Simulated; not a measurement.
C2H4SSi, SMILES C#C[SiH2]S, a short molecular-dynamics run

With the program through its Python package.

Run as a notebook:

```python
import warnings

import dft as az
import numpy as np
```

```python
BASIS_SET = '6-31G'
FUNCTIONAL = 'hf'
N_STEPS = 20
TEMPERATURE_K = 200
```

```python
GEOMETRY = '''
C     0.22120    1.77360   -1.57660
C     0.19560    0.97900   -0.72770
Si    0.20220   -0.32010    0.59430
S    -1.20380   -1.76820    0.18250
H     0.14660    2.55100   -2.37330
H    -0.04590    0.27690    1.94220
H     1.57190   -1.01460    0.65740
H    -0.99560   -2.53460    1.24530
'''
```

```python
warnings.simplefilter('ignore', az.DeckWarning)
```

```python
system = az.Crystal.molecule()
for line in GEOMETRY.strip().splitlines():
    symbol, *xyz = line.split()
    system = system.atom(symbol, [float(v) for v in xyz])
```

```python
setup = (
    system.calculation()
    .basis(gaussian=BASIS_SET)
    .functional(FUNCTIONAL)
    .scf(lower_state_search='off')
)
symbols = [site.symbol for site in system.cartesian_sites]
start = np.array([site.position_ang for site in system.cartesian_sites], dtype=float)
data = setup.relax(force_tolerance=0.02).run(threads=1).report
end = np.array(data['positions_ang'])
minimum = az.Crystal.molecule()
for symbol, place in zip(symbols, end):
    minimum = minimum.atom(symbol, place.tolist())
```

    

```python
# dynamics from the relaxed geometry
setup = minimum.calculation()
setup = setup.basis(gaussian=BASIS_SET)
setup = setup.functional(FUNCTIONAL)
setup = setup.scf(lower_state_search='off').md('nve', timestep=0.25, steps=N_STEPS, temperature=TEMPERATURE_K, initial_velocities='maxwell_boltzmann', seed=69)
frames = []
res = setup.session().plan().execute(on_event=lambda e: frames.append(e['data']) if e['event'] == 'md_step' else None)
print('t (fs)   E_pot (eV)      E_kin (eV)   T (K)   d(0-1) (A)')
for f in frames[::3]:
    xyz = np.array(f['positions_ang'])
    print(f'{f["time_fs"]:6.2f} {f["lagrangian_ev"]:14.5f} {f["e_kin_ev"]:10.5f} {f["temperature_k"]:8.1f} {np.linalg.norm(xyz[0] - xyz[1]):9.4f}')
kept = np.array([f['conserved_ev'] for f in frames])
print(f'conserved energy moves by at most {1000 * np.ptp(kept):.3f} meV')
symbols = [site.symbol for site in system.cartesian_sites]
with open('last_frame.xyz', 'w') as handle:
    handle.write(f'{len(symbols)}\nt = {frames[-1]["time_fs"]} fs\n')
    handle.writelines('{:2s} {:10.5f} {:10.5f} {:10.5f}\n'.format(s, *xyz) for s, xyz in zip(symbols, frames[-1]['positions_ang']))
```

    t (fs)   E_pot (eV)      E_kin (eV)   T (K)   d(0-1) (A)
      0.00   -20798.90910    0.15511    200.0    1.2008
      0.75   -20798.90146    0.14751    190.2    1.1978
      1.50   -20798.88322    0.12933    166.8    1.1950
      2.25   -20798.86280    0.10896    140.5    1.1927
      3.00   -20798.84795    0.09415    121.4    1.1912
      3.75   -20798.84288    0.08907    114.8    1.1905
      4.50   -20798.84721    0.09337    120.4    1.1909
    conserved energy moves by at most 0.189 meV

File `last_frame.xyz` afterwards:
```text
8
t = 5.0 fs
C     0.16488    1.77073   -1.59301
C     0.22741    0.95746   -0.72409
Si    0.31137   -0.27165    0.64993
S    -1.28369   -1.80211    0.14633
H     0.13734    2.56492   -2.28774
H     0.06309    0.33875    1.96645
H     1.64442   -0.92628    0.71567
H    -1.10245   -2.69751    1.20100
```

The settings weren't tested for convergence. The trajectory is only some femtoseconds long, so its temperature is not equilibrated; where the script doesn't relax first, it starts from a rough generated geometry. The temperature counts the internal degrees of freedom alone. Run time: 28 s on 1 thread of Arm Neoverse V1, on a shared host, peak memory 0.19 GiB.

(Lines on the test bed's own set-up are left out of the output.)
